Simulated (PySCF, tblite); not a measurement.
**C6H9BOSi: geometry, infrared bands and NMR shifts**

Aim: predict the infrared bands and NMR shifts of C6H9BOSi (`B[Si@]1(C#CC)COC1=C`).

Programs: tblite 0.8.0 and PySCF 2.14.0, with density-fitted response routines of our own. Each step states its level of theory. These are calculated values for one molecule in the gas phase, unless marked as measured. Atoms count from 0, in the outputs and in this text.

## Step 1: Starting geometry

18 atoms, charge 0, multiplicity 1; geometry from: force field or distance geometry start.

Bonds of the start (Å): B0–Si1 1.89, Si1–C2 1.81, C2–C3 1.19, C3–C4 1.48, Si1–C5 1.83, C5–O6 1.40, O6–C7 1.41, C7–C8 1.34, C7–Si1 1.82, B0–H9 1.21, B0–H10 1.19, C4–H11 1.13, C4–H12 1.12, C4–H13 1.09, C5–H14 1.12, C5–H15 1.09, C8–H16 1.06, C8–H17 1.07.

## Step 2: Geometry optimisation with GFN2-xTB

What the job is given:

```
{"job": {"kind": "relax", "xc": "GFN2-xTB", "basis": "xTB"}, "charge": 0, "multiplicity": 1}
B     -0.925100     2.442000     0.562000
Si    -0.653800     0.650900     0.007700
C      1.058000     0.097600    -0.218700
C      2.183500    -0.238600    -0.382600
C      3.583900    -0.685200    -0.545300
C     -1.837900     0.021300    -1.241000
O     -2.680400    -0.582800    -0.299400
C     -1.695600    -0.667100     0.710000
C     -1.647300    -1.486000     1.766600
H     -2.004200     2.972500     0.435200
H     -0.006800     3.192100     0.426800
H      3.529200    -1.723100    -0.977300
H      4.011200     0.029900    -1.293600
H      4.118300    -0.689300     0.403800
H     -2.377300     0.880300    -1.709500
H     -1.425000    -0.630800    -2.013400
H     -0.809100    -1.380400     2.413400
H     -2.430100    -2.197000     1.943400
```

Started as:

```
$ OMP_NUM_THREADS=1 python probes_run.py task.json out
```

One launch serves the whole session: the jobs run in the order shown.

The log of the run:

```text
step      E/eV     max force
  0    -660.56777    3.320
  1    -660.77196    5.910
  2    -660.97371    2.796
  3    -661.06762    1.622
  4    -661.13324    0.542
  5    -661.19784    0.594
  6    -661.24213    0.434
  7    -661.26259    0.387
  8    -661.28169    0.294
  9    -661.29840    0.288
 10    -661.31448    0.258
 11    -661.32587    0.215
 12    -661.33336    0.247
 13    -661.33867    0.242
 14    -661.34402    0.189
 15    -661.34961    0.167
 16    -661.35473    0.188
 17    -661.35871    0.142
 18    -661.36177    0.133
 19    -661.36473    0.133
 20    -661.36803    0.153
 21    -661.37125    0.163
 22    -661.37386    0.126
 23    -661.37599    0.113
 24    -661.37819    0.120
 25    -661.38069    0.137
 26    -661.38315    0.128
 27    -661.38515    0.095
 28    -661.38684    0.128
 29    -661.38874    0.154
 30    -661.39130    0.176
 31    -661.39455    0.171
 32    -661.39791    0.145
 33    -661.40061    0.127
 34    -661.40246    0.131
 35    -661.40383    0.118
 36    -661.40486    0.086
 37    -661.40560    0.064
 38    -661.40623    0.070
 39    -661.40687    0.079
 40    -661.40751    0.092
 41    -661.40814    0.076
 42    -661.40870    0.056
 43    -661.40919    0.050
 44    -661.40960    0.059
 45    -661.41019    0.070
 46    -661.41074    0.064
 47    -661.41123    0.045
 48    -661.41161    0.041
 49    -661.41196    0.050
 50    -661.41233    0.060
 51    -661.41269    0.053
 52    -661.41297    0.037
 53    -661.41317    0.029
 54    -661.41331    0.030
 55    -661.41347    0.037
 56    -661.41367    0.039
 57    -661.41389    0.032
 58    -661.41407    0.024
 59    -661.41419    0.024
 60    -661.41432    0.034
 61    -661.41456    0.050
 62    -661.41500    0.063
 63    -661.41567    0.071
 64    -661.41630    0.052
 65    -661.41671    0.040
 66    -661.41696    0.046
 67    -661.41721    0.052
 68    -661.41747    0.043
 69    -661.41767    0.027
 70    -661.41781    0.028
 71    -661.41797    0.040
 72    -661.41820    0.043
 73    -661.41844    0.033
 74    -661.41864    0.028
 75    -661.41879    0.032
 76    -661.41897    0.035
 77    -661.41921    0.037
 78    -661.41945    0.038
 79    -661.41964    0.033
 80    -661.41975    0.028
 81    -661.41987    0.029
 82    -661.42008    0.039
 83    -661.42046    0.055
 84    -661.42098    0.054
 85    -661.42153    0.058
 86    -661.42187    0.063
 87    -661.42232    0.061
 88    -661.42263    0.056
 89    -661.42317    0.048
 90    -661.42354    0.051
 91    -661.42383    0.040
 92    -661.42406    0.031
 93    -661.42432    0.041
 94    -661.42464    0.055
 95    -661.42490    0.043
 96    -661.42502    0.029
 97    -661.42508    0.027
 98    -661.42515    0.026
 99    -661.42527    0.028
100    -661.42536    0.015
101    -661.42542    0.020
102    -661.42546    0.020
103    -661.42551    0.020
104    -661.42555    0.018
105    -661.42559    0.021
106    -661.42561    0.058
107    -661.42565    0.023
108    -661.42569    0.032
109    -661.42576    0.056
110    -661.42581    0.024
111    -661.42585    0.016
112    -661.42592    0.031
113    -661.42598    0.035
114    -661.42607    0.028
115    -661.42614    0.019
116    -661.42619    0.022
117    -661.42626    0.027
118    -661.42636    0.027
119    -661.42650    0.027
120    -661.42665    0.029
121    -661.42677    0.036
122    -661.42687    0.022
123    -661.42694    0.018
124    -661.42701    0.032
125    -661.42708    0.031
126    -661.42716    0.025
127    -661.42726    0.025
128    -661.42730    0.018
129    -661.42737    0.023
130    -661.42743    0.022
131    -661.42749    0.023
132    -661.42755    0.017
133    -661.42760    0.016
134    -661.42762    0.011
135    -661.42763    0.008
```

Relaxation path: (not every step is listed)

```tsv
step	energy from step 0 (eV)	largest force (eV/Å)
0	0.0000	3.3199
1	-0.2042	5.9097
2	-0.4059	2.7961
3	-0.4999	1.6217
4	-0.5655	0.5418
5	-0.6301	0.5942
6	-0.6744	0.4341
7	-0.6948	0.3869
8	-0.7139	0.2938
20	-0.8003	0.1531
32	-0.8301	0.1453
44	-0.8418	0.0588
56	-0.8459	0.0393
68	-0.8497	0.0428
80	-0.8520	0.0285
92	-0.8563	0.0314
104	-0.8578	0.0181
116	-0.8584	0.0225
128	-0.8595	0.0181
130	-0.8597	0.0225
131	-0.8597	0.0227
132	-0.8598	0.0173
133	-0.8598	0.0165
134	-0.8599	0.0112
135	-0.8599	0.0082
```

Close pairs (by a distance rule), those that changed most:

```tsv
bond	before (Å)	after (Å)	change (Å)
Si1–C5	1.832	1.948	+0.116
Si1–C7	1.821	1.923	+0.102
B0–Si1	1.894	1.942	+0.048
O6–C7	1.413	1.371	-0.041
B0–H9	1.209	1.169	-0.040
Si1–C2	1.813	1.853	+0.040
C5–O6	1.400	1.437	+0.037
C4–H11	1.126	1.090	-0.036
```

The next job starts from the end point, and lists it.

## Step 3: Infrared spectrum with GFN2-xTB

What the job is given:

```
{"job": {"kind": "ir", "xc": "GFN2-xTB", "basis": "xTB"}, "charge": 0, "multiplicity": 1}
B     -0.915062     2.544110     0.614342
Si    -0.619863     0.735272    -0.028288
C      1.114873     0.151140    -0.315932
C      2.245157    -0.230607    -0.498598
C      3.595619    -0.691771    -0.721561
C     -1.757716    -0.091679    -1.376566
O     -2.339124    -1.003372    -0.429424
C     -1.672388    -0.685717     0.726117
C     -1.847556    -1.282666     1.895495
H     -1.857158     3.173940     0.327645
H     -0.147248     3.028558     1.350539
H      3.579957    -1.704133    -1.124485
H      4.101785    -0.035122    -1.429054
H      4.147686    -0.692328     0.217965
H     -2.546701     0.517945    -1.823480
H     -1.266665    -0.656213    -2.171519
H     -1.287877    -0.968934     2.757204
H     -2.536479    -2.102104     2.017944
```

The log of the run:

```text
mode    cm-1     km/mol
  1       9.2      0.05
  2      51.6      1.37
  3      61.8      0.82
  4      88.3      2.90
  5      98.6      0.46
  6     107.7      1.77
  7     173.5      2.25
  8     187.3     10.29
  9     227.1     14.24
 10     308.4      8.76
 11     318.9      6.14
 12     323.6      6.81
 13     397.3      6.78
 14     456.2     27.57
 15     563.7     31.35
 16     610.7     42.21
 17     669.6      4.33
 18     679.5      7.50
 19     694.1      6.20
 20     722.8     25.97
 21     746.3     83.19
 22     774.0     35.16
 23     820.3     58.46
 24     923.3     29.03
 25    1012.5      6.55
 26    1014.7      6.18
 27    1025.5     67.14
 28    1101.7      1.90
 29    1134.2    100.50
 30    1143.4     10.88
 31    1185.3     31.58
 32    1230.1     46.33
 33    1380.8      2.43
 34    1382.9      5.80
 35    1446.2      6.89
 36    1446.8      7.10
 37    1473.1      0.68
 38    1684.9     78.48
 39    2306.8    249.25
 40    2651.9     74.82
 41    2687.5     98.57
 42    2930.8     69.55
 43    2954.8     42.98
 44    3003.4     17.41
 45    3006.0     15.87
 46    3011.3     21.33
 47    3091.3     24.48
 48    3140.3     30.15
```

The strongest bands and the atoms that carry them (share of the mass-weighted mode):

```tsv
cm⁻¹	km/mol	atoms
746	83.2	H14 26 %, Si1 19 %, C5 19 %, H15 10 %
1026	67.1	O6 51 %, C5 39 %
1134	100.5	C7 41 %, O6 11 %, H17 11 %
1685	78.5	C7 56 %, C8 40 %
2307	249.2	C3 53 %, C2 45 %
2652	74.8	H9 55 %, H10 40 %
2688	98.6	H10 52 %, H9 37 %, B0 11 %
2931	69.5	H14 71 %, H15 20 %
```

## Step 4: Shielding tensors: PBE0/pcSseg-1

Settings changed since step 3:

```diff
@@ -1,2 +1,2 @@
-{"job": {"kind": "ir", "xc": "GFN2-xTB", "basis": "xTB"}, "charge": 0, "multiplicity": 1}
+{"job": {"kind": "nmr", "xc": "PBE0", "basis": "pcSseg-1"}, "charge": 0, "multiplicity": 1}
 B     -0.915062     2.544110     0.614342
```

Level: GIAO PBE0/pcSseg-1 NMR shielding, non-relativistic, gas phase.

The log of the run:

```text
coarse grid: 15896 points
cycle   1  E = -622.7438847435  dE =  1.141e+00  |g| = 6.241e-01  |ddm| = 4.189e+00
cycle   2  E = -622.6741272973  dE =  6.976e-02  |g| = 8.577e-01  |ddm| = 1.708e+00
cycle   3  E = -622.8290986783  dE = -1.550e-01  |g| = 1.511e-01  |ddm| = 1.107e+00
cycle   4  E = -622.8330598063  dE = -3.961e-03  |g| = 5.785e-02  |ddm| = 1.702e-01
cycle   5  E = -622.8337636149  dE = -7.038e-04  |g| = 2.503e-02  |ddm| = 7.090e-02
cycle   6  E = -622.8339224381  dE = -1.588e-04  |g| = 7.441e-03  |ddm| = 2.638e-02
cycle   7  E = -622.8339339483  dE = -1.151e-05  |g| = 3.111e-03  |ddm| = 7.921e-03
cycle   8  E = -622.8339363558  dE = -2.408e-06  |g| = 8.363e-04  |ddm| = 2.874e-03
final grid: 149944 points
cycle   9  E = -622.8987456709  dE = -2.943e-05  |g| = 1.216e-02  |ddm| = 3.943e-02
cycle  10  E = -622.8987070236  dE =  3.865e-05  |g| = 1.893e-02  |ddm| = 2.152e-02
cycle  11  E = -622.8987746415  dE = -6.762e-05  |g| = 2.448e-03  |ddm| = 1.407e-02
cycle  12  E = -622.8987759917  dE = -1.350e-06  |g| = 6.426e-04  |ddm| = 2.657e-03
cycle  13  E = -622.8987760863  dE = -9.464e-08  |g| = 2.053e-04  |ddm| = 6.396e-04
cycle  14  E = -622.8987760952  dE = -8.853e-09  |g| = 7.904e-05  |ddm| = 1.958e-04
cycle  15  E = -622.8987760967  dE = -1.571e-09  |g| = 2.573e-05  |ddm| = 9.584e-05
cycle  16  E = -622.8987760969  dE = -1.546e-10  |g| = 5.610e-06  |ddm| = 2.411e-05
converged SCF energy = -622.8987760969

GIAO shielding tensors (ppm)
atom      isotropic    diamagn.    paramagn.     s11        s22        s33       span
  0 B       -7.402     198.008    -205.411   -109.597    -59.285    146.675    256.272
  1 Si     382.520     883.316    -500.796    331.243    388.878    427.440     96.197
  2 C      103.081     258.345    -155.265     14.077     24.926    270.238    256.161
  3 C       69.125     276.332    -207.207    -24.089    -19.228    250.693    274.782
  4 C      180.647     251.953     -71.306    172.132    172.785    197.023     24.891
  5 C      118.029     255.988    -137.959     91.291     96.215    166.579     75.288
  6 O      158.766     396.849    -238.082     39.242    187.608    249.450    210.208
  7 C       13.532     264.135    -250.604    -72.548     35.445     77.698    150.246
  8 C       84.551     256.572    -172.022    -20.650    118.680    155.622    176.273
  9 H       21.578      29.518      -7.940     10.089     26.553     28.091     18.002
 10 H       21.816      29.869      -8.053      9.701     27.497     28.251     18.550
 11 H       29.485      29.109       0.376     24.391     27.953     36.112     11.721
 12 H       29.561      26.978       2.584     24.725     27.753     36.205     11.480
 13 H       29.507      28.268       1.240     24.576     27.807     36.139     11.563
 14 H       27.222      30.708      -3.486     24.322     26.020     31.325      7.003
 15 H       27.141      32.388      -5.247     24.474     26.270     30.680      6.206
 16 H       27.576      32.972      -5.396     24.733     26.700     31.295      6.562
 17 H       26.751      29.649      -2.898     23.313     25.713     31.228      7.915
```

It took 2.4 min on 1 thread of Intel Xeon at 2.50GHz, shared host; peak memory 0.92 GiB.

The references, computed at this level on geometries of the same kind, shield at (ppm): 1H TMS 31.72, 13C TMS 186.9, 29Si TMS 349.2, 17O H2O 336.1, 11B BF3·OEt2 100.1. Their shielding less the atom's gives the shift. The references are single molecules in the gas phase, so shifts against H2O, NH3, PH3, H3PO4 or CFCl3 are not on the usual liquid scales and can be off by tens of ppm. Atoms listed in one row are averaged.

```tsv
atoms	environment	σ (ppm)	δ (ppm)	δ scaled to CDCl3
C7	alkene carbon bearing oxygen	13.5	173.4	167.3
C3	alkyne carbon	69.1	117.8	113.1
C8	β carbon of an enol-ether or enamine type C=C	84.6	102.4	98.0
C2	alkyne carbon	103.1	83.8	79.9
C5	sp3 CH2 bonded to O and Si	118.0	68.9	65.3
C4	propargylic methyl carbon	180.6	6.3	4.2
H9, H10	hydrogen on a boron bonded to Si	21.70	10.02	–
H17	hydrogen on a β carbon of an enol-ether or enamine type C=C	26.75	4.97	4.79
H15	hydrogen on an sp3 CH2 bonded to O and Si	27.14	4.58	4.42
H14	hydrogen on an sp3 CH2 bonded to O and Si	27.22	4.49	4.34
H16	hydrogen on a β carbon of an enol-ether or enamine type C=C	27.58	4.14	4.01
H11, H12, H13	hydrogen on a propargylic methyl carbon	29.52	2.20	2.18
B0	boron bonded to Si, 2 H	-7.4	107.5	–
Si1	silicon bonded to 3 C, B, in a 4-membered ring	382.5	-33.4	–
O6	ether oxygen	158.8	177.3	–
```

The scaled column applies a straight-line fit of computed shieldings to shifts measured in CDCl3 (root-mean-square error 0.16 ppm for H, 1.9 ppm for C).

The run also stored atomic charges by several schemes (e):

```tsv
atoms	Mulliken	IAO	Hirshfeld	ESP fit
B0	-0.15	-0.21	0.10	0.24
Si1	0.79	0.84	0.33	0.45
C2	-0.41	-0.37	-0.19	-0.54
C3	-0.15	0.01	-0.02	0.28
C4	-0.16	-0.44	-0.09	-0.56
C5	-0.24	-0.31	-0.09	-0.17
O6	-0.43	-0.34	-0.13	-0.26
C7	-0.15	-0.01	-0.02	0.20
C8	-0.18	-0.39	-0.15	-0.69
```

Mayer bond orders: B0–Si1 0.97, Si1–C2 0.98, C2–C3 2.54, C3–C4 1.18, Si1–C5 0.87, C5–O6 0.88, O6–C7 0.98, C7–C8 1.89, C7–Si1 0.83.

Ring of atoms Si1, C5, O6, C7: NICS(0) 2.5, NICS(1) 0.2, NICS(1)zz 4.1 ppm (means of both faces).

## Step 5: What came out

```
                                                              quantity                                     value
                             strongest single infrared mode (GFN2-xTB)                     2307 cm⁻¹, 249 km/mol
                                          zero-point energy (GFN2-xTB)                             80.7 kcal/mol
                                13C shifts against TMS (PBE0/pcSseg-1)  173.4, 117.8, 102.4, 83.8, 68.9, 6.3 ppm
1H shifts against TMS (PBE0/pcSseg-1, means over atoms taken as alike)   10.02, 4.97, 4.58, 4.49, 4.14, 2.20 ppm
                           11B shifts against BF3·OEt2 (PBE0/pcSseg-1)                                 107.5 ppm
                               29Si shifts against TMS (PBE0/pcSseg-1)                                 -33.4 ppm
                                17O shifts against H2O (PBE0/pcSseg-1)                                 177.3 ppm
```

The optimisation took 135 steps and gained 0.860 eV; among the close pairs (by a distance rule), Si1–C5 changed most, from 1.832 to 1.948 Å. All 48 modes are real, so the xTB geometry is a minimum. The strongest single mode, at 2307 cm⁻¹, moves mainly C3 and C2. Unscaled tight-binding wavenumbers are off by several per cent, some by more. Its intensities can rank the bands wrongly. C7 (alkene carbon bearing oxygen) lies farthest downfield among carbon, at 173.4 ppm; an sp2 carbon further deshielded by the attached heteroatom. At PBE0/pcSseg-1: The largest span, 275 ppm, is at C3, where the paramagnetic term is -207 ppm.
